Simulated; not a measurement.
# BaNb: from a guess to a relaxed structure, part 3 of 4

Where does this trial cell of BaNb go when cell and atoms are let free?

DFT PBE, scalar-relativistic, plane waves, PAW.

## (4) Spin check on a coarse mesh

Input file input.yaml:

```yaml
crystal:
  lattice:
    - [0.0, 3.1914874625, 3.1914874625]
    - [3.1914874625, 0.0, 3.1914874625]
    - [3.1914874625, 3.1914874625, 0.0]
  atoms:
    - { symbol: Ba, position: [0.5, 0.5, 0.5] }
    - { symbol: Nb, position: [0.0, 0.0, 0.0], spin: 1.0 }
basis:
  ecutwfc: 420
kpoints:
  mp_grid: { grid: [6, 6, 6] }
hamiltonian:
  xc: pbe
scf:
  occupations: { method: gaussian, width: 0.1 }
  lower_state_search: "off"
output:
  forces: true
  stress: true
  eigenvalues: true
  populations: true
magnetization:
  spin_polarized: true
```

On the command line:

```console
$ dft run input.yaml --threads 1 --pin off --max-ram 2560MiB --backend cpu --events-out ev --progress --plain --runs-dir out
```

Log, cut to the lines that bear on the results:

```text
[...]
SCF converged after 23 iterations
Magnetization: 2.8628 μB (12.9314 up, 10.0686 down)
Absolute magnetization: 2.9004 μB (∫|ρ↑−ρ↓|, with the PAW one-centre terms)
Spin contamination: 0.0411 ħ² per cell (⟨S²⟩ above its minimum at these occupations)
Per-site moments (μB) at R_I (Å): [(0.18432620353776252, 1.31648857828125), (2.070406843244719, 1.31648857828125)]
Free energy (F): -10497.648987 eV
[...]
  P = ⅓ Tr σ = 3.4729 GPa (34.729 kbar)
--- Band table (eV; the first three rows and the last of 32) ---
  k-point 0 ↑: bands = ["-44.8934", "-21.1040", "-21.1040", "-21.1040", "-16.8313", "-2.0107", "-2.0107", "-2.0107", "6.8584", "8.6482", "8.6482", "8.9186", "8.9186", "8.9186", "15.4295", "15.8840"]
[...]
--- Löwdin populations: 2 sites ---
  site symbol       q [e]    m [muB]
     0     Ba      8.5908     0.0159
     1     Nb     13.8069     2.7430
  spilling = 0.026184 (of n_electrons = 23.000000)
```

Run time: 2.7 s. Hardware: 1 thread of Intel Xeon 6975P-C (Granite Rapids), shared host; peak memory 0.42 GiB.

Per atom:

| atom | moment in the atom's sphere (μB) | Löwdin electrons |
| --- | --- | --- |
| Ba1 | 0.18 | 8.59 |
| Nb2 | 2.07 | 13.81 |

The Löwdin counts miss 0.60 of the 23 electrons, which the atomic orbitals do not span, so they are no charges.

The same cell is solved with trial moments on Nb. The largest site moment that stays is 2.07 μB and the cell's total 2.86 μB. The workflow keeps spin only above 0.25 μB on a site, so spin is kept from here on.

## (5) Final relaxation

The end of the coarse run is made exact in the group found at a tolerance of 0.06 Å and reduced to its primitive cell.

Input file input.yaml:

```yaml
crystal:
  lattice:
    - [0.0, 3.1914874625, 3.1914874625]
    - [3.1914874625, 0.0, 3.1914874625]
    - [3.1914874625, 3.1914874625, 0.0]
  atoms:
    - { symbol: Ba, position: [0.5, 0.5, 0.5], spin: 0.2 }
    - { symbol: Nb, position: [0.0, 0.0, 0.0], spin: 2.28 }
basis:
  ecutwfc: 420
kpoints:
  mp_grid: { grid: [16, 16, 16] }
hamiltonian:
  xc: pbe
scf:
  occupations: { method: gaussian, width: 0.1 }
output:
  forces: true
  stress: true
  eigenvalues: true
  populations: true
magnetization:
  spin_polarized: true
relax:
  adjacent_minimum: "off"
  f_tol: 0.01
  max_steps: 80
  cell: { stress_tol: 0.05 }
```

On the command line:

```console
$ dft run input.yaml --threads 1 --pin off --max-ram 2560MiB --backend cpu --events-out ev --progress --plain --runs-dir out
```

Log:

```text
Warning: RAYON_NUM_THREADS=1 ignored (pool sized by the plan → 1); use --threads N
[... 9 set-up lines as earlier in the session ...]
Crystal: 2 atoms, lattice volume = 65.014 Å³
Basis set: ecut = 420 eV, 1243 PW (Γ), exchange–correlation on 64×64×64 points (8 copies of the dense FFT grid, shifted against one another)
Bands: 17, of which v1, the nominal top of the filled ones, is band 12 counted from 1 (11 counted from 0)
[... 1 set-up line as earlier in the session ...]
Space group: Fm-3m (ITA 225), of the structure as read, at distance tolerance 4.0e-5 Å
Magnetic group: BNS 225.116 (UNI 1618), of the structure as read, at distance tolerance 4.0e-5 Å
k-points: 145 of 4096
[... 5 set-up lines as earlier in the session ...]
Initial density: superposition of atomic densities (chi_scale 0.1, normalization cell)
Starting moments: Σ|m| = 2.48 μB on 2 of 2 sites
[... 2 set-up lines as earlier in the session ...]
SCF iter   1: F=—  HF=-10497.896307 eV  |F-HF|=—  |Δ(HF+E_count)|=         —  Δρ=2.58e-2 (↑2.58e-2 ↓1.47e-2)  dr2=2.15e0  dr2_m=3.13e-2  M=2.377 μB ∫|m|=2.379 μB  β_m=0.30  ethr=3.10e-3  ⟨swp⟩=6.9  Hψ=29597  notcnv=0
Mixer restart at iter 1: flushing history
preconditioner: auto → Kerker (q_TF=auto, 2.294 Å⁻¹)  [metal: Δε(μ)=0.000 eV  Ē_g=8.472 eV  σ=0.100 eV  W_gap=0.00  n_scr=14 (ndim 8)  ℏωp=16.6 eV  f_vac=0.000  D(μ)=3.51/eV (n_scr^D=26)]
spin=Collinear: Kerker preconditioning applied to the charge; magnetization (m = ρ↑ − ρ↓) channel mixes plain (no charge-response kernel on spin).
SCF iter   2: F=—  HF=-10497.793939 eV  |F-HF|=—  |Δ(HF+E_count)|=   1.02e-1  Δρ=1.62e-2 (↑1.62e-2 ↓1.07e-2)  dr2=9.41e-1  dr2_m=1.25e-2  M=2.352 μB ∫|m|=2.356 μB  β_m=0.57  ethr=3.10e-3  ⟨swp⟩=2.2  Hψ=8936  notcnv=0  defer=224
SCF iter   3: F=—  HF=-10497.576855 eV  |F-HF|=—  |Δ(HF+E_count)|=   2.17e-1  Δρ=3.90e-3 (↑3.90e-3 ↓2.96e-3)  dr2=1.46e-2  dr2_m=2.13e-3  M=2.335 μB ∫|m|=2.351 μB  β_m=0.78  ethr=3.10e-3  ⟨swp⟩=3.4  Hψ=8682  notcnv=0  defer=225
SCF iter   4: F=—  HF=-10497.640487 eV  |F-HF|=—  |Δ(HF+E_count)|=         —  Δρ=4.99e-3 (↑4.99e-3 ↓3.57e-3)  dr2=4.26e-3  dr2_m=1.07e-2  M=2.599 μB ∫|m|=2.621 μB  β_m=0.78  ethr=6.33e-5  ⟨swp⟩=2.0  Hψ=11074  notcnv=0  defer=220
Mixer restart at iter 4: flushing history
SCF iter   5: F=—  HF=-10497.646642 eV  |F-HF|=—  |Δ(HF+E_count)|=   6.16e-3  Δρ=3.14e-3 (↑3.14e-3 ↓2.21e-3)  dr2=2.30e-3  dr2_m=4.12e-3  M=2.717 μB ∫|m|=2.743 μB  β_m=0.73  ethr=1.85e-5  ⟨swp⟩=2.2  Hψ=7912  notcnv=0  defer=222
SCF iter   6: F=—  HF=-10497.650068 eV  |F-HF|=—  |Δ(HF+E_count)|=   3.43e-3  Δρ=6.69e-4 (↑6.25e-4 ↓6.69e-4)  dr2=7.59e-5  dr2_m=2.26e-4  M=2.883 μB ∫|m|=2.915 μB  β_m=0.95  ethr=1.00e-5  ⟨swp⟩=2.6  Hψ=9768  notcnv=0  defer=221
SCF iter   7: F=—  HF=-10497.650845 eV  |F-HF|=—  |Δ(HF+E_count)|=   7.78e-4  Δρ=3.01e-4 (↑3.01e-4 ↓2.96e-4)  dr2=1.10e-5  dr2_m=4.99e-5  M=2.935 μB ∫|m|=2.967 μB  β_m=0.97  ethr=3.30e-7  ⟨swp⟩=2.1  Hψ=8458  notcnv=0  defer=221
SCF iter   8: F=—  HF=-10497.650972 eV  |F-HF|=—  |Δ(HF+E_count)|=   1.26e-4  Δρ=6.69e-5 (↑6.69e-5 ↓6.67e-5)  dr2=7.47e-7  dr2_m=2.51e-6  M=2.968 μB ∫|m|=3.000 μB  β_m=0.99  ethr=4.79e-8  ⟨swp⟩=2.5  Hψ=8681  notcnv=0  defer=221
SCF iter   9: F=—  HF=-10497.650983 eV  |F-HF|=—  |Δ(HF+E_count)|=   1.18e-5  Δρ=3.04e-5 (↑3.04e-5 ↓2.00e-5)  dr2=5.52e-7  dr2_m=3.31e-7  M=2.978 μB ∫|m|=3.010 μB  β_m=0.99  ethr=3.25e-9  ⟨swp⟩=2.5  Hψ=8734  notcnv=0  defer=221
SCF iter  10: F=—  HF=-10497.650984 eV  |F-HF|=—  |Δ(HF+E_count)|=   1.01e-6  Δρ=7.87e-6 (↑7.87e-6 ↓6.13e-6)  dr2=2.37e-8  dr2_m=2.27e-8  M=2.981 μB ∫|m|=3.013 μB  β_m=1.00  ethr=2.40e-9  ⟨swp⟩=2.0  Hψ=8314  notcnv=0  defer=221
SCF iter  11: F=—  HF=-10497.650985 eV  |F-HF|=—  |Δ(HF+E_count)|=   9.97e-8  Δρ=1.24e-6 (↑1.24e-6 ↓1.11e-6)  dr2=4.66e-9  dr2_m=4.52e-11  M=2.981 μB ∫|m|=3.013 μB  β_m=1.00  ethr=1.03e-10  ⟨swp⟩=2.3  Hψ=8819  notcnv=0  defer=221
SCF iter  12: F=-10497.650985 eV  HF=-10497.650985 eV  |F-HF|=4.53e-10  |Δ(HF+E_count)|=   1.81e-9  Δρ=6.07e-7 (↑6.07e-7 ↓3.59e-7)  dr2=7.73e-10  dr2_m=5.94e-11  M=2.981 μB ∫|m|=3.013 μB  ethr=2.02e-11  ⟨swp⟩=4.7  Hψ=18306  notcnv=0
the search or the solves at the SCF's close seem to have found levels that the self-consistency loop had missed (the run counts 1). By its estimate they hold under 1e-12 electrons; where the run keeps them, the occupations were computed again with them
SCF 1 converged in 12 iterations: F = -10497.650985 eV  dr2 = 7.73e-10
relax step   1: F+E_penalty+E_count = -10497.65098457 eV  Δ(F+E_penalty+E_count) = +0.000e0 eV  max|allowed force component| = 6.738e-30 eV/Å  Δτ_max = 0.0000 Å  P = +3.587 GPa  Ω = 65.014 Å³  (12 SCF iters, dr2 threshold 1.00e-7 eV, accepted)
[... 24 lines left out ...]
relax step   2: F+E_penalty+E_count = -10497.76651841 eV  Δ(F+E_penalty+E_count) = -1.155e-1 eV  max|allowed force component| = 3.057e-30 eV/Å  Δτ_max = 0.0000 Å  P = +1.644 GPa  Ω = 72.146 Å³  energy of the carried Pulay correction = -3.817e-4 eV  (12 SCF iters, dr2 threshold 2.00e-7 eV, accepted)
[... 17 lines left out ...]
relax step   3: F+E_penalty+E_count = -10497.81034505 eV  Δ(F+E_penalty+E_count) = -4.383e-2 eV  max|allowed force component| = 5.982e-30 eV/Å  Δτ_max = 0.0000 Å  P = +0.476 GPa  Ω = 79.514 Å³  energy of the carried Pulay correction = -7.367e-4 eV  (10 SCF iters, dr2 threshold 2.00e-7 eV, accepted)
[... 14 lines left out ...]
relax step   4: F+E_penalty+E_count = -10497.81579026 eV  Δ(F+E_penalty+E_count) = -5.445e-3 eV  max|allowed force component| = 3.829e-30 eV/Å  Δτ_max = 0.0000 Å  P = +0.022 GPa  Ω = 82.964 Å³  energy of the carried Pulay correction = -8.909e-4 eV  (8 SCF iters, dr2 threshold 2.00e-7 eV, accepted)
[... 15 lines left out ...]
relax step   5: F+E_penalty+E_count = -10497.81758459 eV  Δ(F+E_penalty+E_count) = -1.794e-3 eV  max|allowed force component| = 5.292e-30 eV/Å  Δτ_max = 0.0000 Å  P = +0.054 GPa  Ω = 82.964 Å³  stress off target by 5.38e-2 GPa  SCF on the basis re-selected at this cell (its energy is not comparable with the rows above)  (9 SCF iters)
[... 14 lines left out ...]
relax step   6: F+E_penalty+E_count = -10497.81762792 eV  Δ(F+E_penalty+E_count) = -4.333e-5 eV  max|allowed force component| = 2.143e-29 eV/Å  Δτ_max = 0.0000 Å  P = -0.006 GPa  Ω = 83.392 Å³  energy of the carried Pulay correction = -2.115e-5 eV  (8 SCF iters, dr2 threshold 7.25e-9 eV, accepted)
[... 9 lines left out ...]
relax step   7: F+E_penalty+E_count = -10497.81764899 eV  Δ(F+E_penalty+E_count) = -2.107e-5 eV  max|allowed force component| = 1.722e-29 eV/Å  Δτ_max = 0.0000 Å  P = -0.006 GPa  Ω = 83.392 Å³  stress off target by 5.82e-3 GPa  SCF on the basis re-selected at this cell (its energy is not comparable with the rows above)  (5 SCF iters)
basis re-selected at this cell: Δ(F+E_penalty+E_count) = -2.107e-5 eV, ΔP = -0.000 GPa vs the last step (what re-selecting the basis moved, of the pressure what is left beyond the Pulay correction that the steps carried, after the strain that the cell walked since its last selection, with what the two solves' SCF thresholds leave and, on support functions, any second-order correction that the steps lacked; it is no measure of the basis error at this ecutwfc). This SCF's stress stands 5.82e-3 GPa from its target on what of the cell is left free (relax.cell.stress_tol is 5.00e-2 GPa) and its largest allowed force component is 1.72e-29 eV/Å (relax.f_tol is 1.00e-2 eV/Å): within both
SCF converged after 5 iterations
Magnetization: 4.1391 μB (13.5696 up, 9.4304 down)
Absolute magnetization: 4.1395 μB (∫|ρ↑−ρ↓|, with the PAW one-centre terms)
Spin contamination: 0.0437 ħ² per cell (⟨S²⟩ above its minimum at these occupations)
Per-site moments (μB) at R_I (Å): [(0.24707446968713348, 1.430393725127659), (2.9633659539523256, 1.430393725127659)]
Free energy (F): -10497.817649 eV
Harris-Foulkes:  -10497.817649 eV  (|F-HF|=1.82e-12)
Internal energy: -10497.791992 eV  (E = F + TS)
E sigma→0 (E₀):  -10497.804821 eV
Entropy (-TS):   -0.025657 eV (-12.828 meV/atom)
Fermi energy:    7.613793 eV
--- Per-component energies (eV) ---
  E_band       = -255.352393
  E_kinetic    = 560.780231
  E_local      = -1542.205321  (includes V_loc(G=0)·N_el)
  E_nonlocal   = 183.058983
  E_hartree    = 516.256497
  E_xc         = -340.035468
  E_vxc        = -343.939816  (∫ρ·V_xc dr)
  E_paw        = -8301.127748  (= ΣΔE_a)
  E_vpaw       = -145.559496  (= ΣTr[D̂ρ^β])
  E_aug_tail   = 0.000006  (compensation charges beyond the density's cutoff)
  E_ewald      = -1574.519174
  E_smearing   = -0.025657  (= −TS)
  E_closure    = 0.000000  (closes the sum)
  Σ components = -10497.817649   (vs F -10497.817649, Δ=0.00e0)
--- Forces (eV/Å), atoms counted from 1 ---
  atom   1  Ba     0.00000000    -0.00000000     0.00000000
  atom   2  Nb    -0.00000000     0.00000000    -0.00000000
  max |Σ_I F_I| component: 2.87e-29 eV/Å
--- Stress (GPa, compression-positive) ---
       -0.005816      -0.000000       0.000000
       -0.000000      -0.005816       0.000000
        0.000000       0.000000      -0.005816
  P = ⅓ Tr σ = -0.0058 GPa (-0.058 kbar)
--- Band table (eV; the first three rows and the last of 290) ---
  k-point 0 ↑: bands = ["-47.6179", "-23.8397", "-23.8397", "-23.8397", "-20.0474", "-5.2496", "-5.2496", "-5.2496", "3.9983", "6.2615", "6.2615", "6.5259", "6.5259", "6.5259", "11.9589", "11.9589", "11.9589"]
  k-point 1 ↑: bands = ["-47.6179", "-23.8400", "-23.8397", "-23.8397", "-20.0466", "-5.2607", "-5.2523", "-5.2523", "4.0569", "6.2906", "6.2906", "6.5257", "6.5514", "6.5514", "11.6583", "11.8653", "11.8653"]
  k-point 2 ↑: bands = ["-47.6179", "-23.8410", "-23.8398", "-23.8398", "-20.0441", "-5.2920", "-5.2599", "-5.2599", "4.2291", "6.3768", "6.3768", "6.5274", "6.6261", "6.6261", "11.1048", "11.5151", "11.5151"]
  k-point 144 ↓: bands = ["-46.0320", "-22.0215", "-22.0204", "-22.0204", "-19.9121", "-5.2373", "-5.2373", "-5.2062", "7.7222", "7.7528", "7.7528", "8.6545", "9.6490", "9.8088", "9.9499", "10.8250", "10.8250"]
--- Relaxed structure (5 steps of the walk, 5 accepted, 2 SCFs on fresh bases) ---
  F+E_penalty+E_count = -10497.81764899 eV   max|allowed force component| = 1.722e-29 eV/Å   (the final SCF, on the basis selected at the relaxed cell)
  cell:  # Å, volume = 83.3921 Å³
    - [-1.337535158635093e-34, 3.4676211518246283, 3.4676211518246283]
    - [3.4676211518246283, -5.7641396122131375e-34, 3.4676211518246283]
    - [3.4676211518246283, 3.4676211518246283, 1.0190744065791177e-34]
  atoms:
    - { symbol: Ba, position: [0.49999999999999994, 0.49999999999999994, 0.49999999999999994] }
    - { symbol: Nb, position: [-1.885807526078533e-35, 1.5086460208583441e-35, 2.891571539989584e-35] }
--- Löwdin populations: 2 sites ---
  site symbol       q [e]    m [muB]
     0     Ba      8.7435     0.0130
     1     Nb     13.7307     3.9404
  spilling = 0.022859 (of n_electrons = 23.000000)
```

Run time: 84 s. Hardware: 1 thread of Intel Xeon 6975P-C (Granite Rapids), shared host; peak memory 0.73 GiB.

Step by step:

```csv
step,E - E(step 1) (eV/cell),largest force component (eV/Å),pressure (GPa),volume (Å³)
1,0.0000,0.0000,3.59,65.01
2,-0.1155,0.0000,1.64,72.15
3,-0.1594,0.0000,0.48,79.51
4,-0.1648,0.0000,0.02,82.96
5,-0.1666,0.0000,0.05,82.96
6,-0.1666,0.0000,-0.01,83.39
7,-0.1667,0.0000,-0.01,83.39
```

Step 1 is the start. Steps 5, 7 each repeat the geometry before them on a plane-wave basis chosen anew, so the energy can jump there without any move.

Lengths and angles in the start's conventional setting:

|  | before | after | change |
| --- | --- | --- | --- |
| a (Å) | 6.383 | 6.935 | +8.7 % |
| b (Å) | 6.383 | 6.935 | +8.7 % |
| c (Å) | 6.383 | 6.935 | +8.7 % |
| volume (Å³/atom) | 32.51 | 41.70 | +28.3 % |
| shortest distance (Å) | 3.191 | 3.468 | +8.7 % |
| space group (0.01 Å) | Fm-3m | Fm-3m | same |

The run keeps the 48 symmetry operations of the start, so it could not have lowered the symmetry.

Site by site:

| atom | moment in the atom's sphere (μB) | Löwdin electrons |
| --- | --- | --- |
| Ba1 | 0.25 | 8.74 |
| Nb2 | 2.96 | 13.73 |

The Löwdin counts miss 0.53 of the 23 electrons, which the atomic orbitals do not span, so they are no charges.

(Part 3 of 4 ends here.)
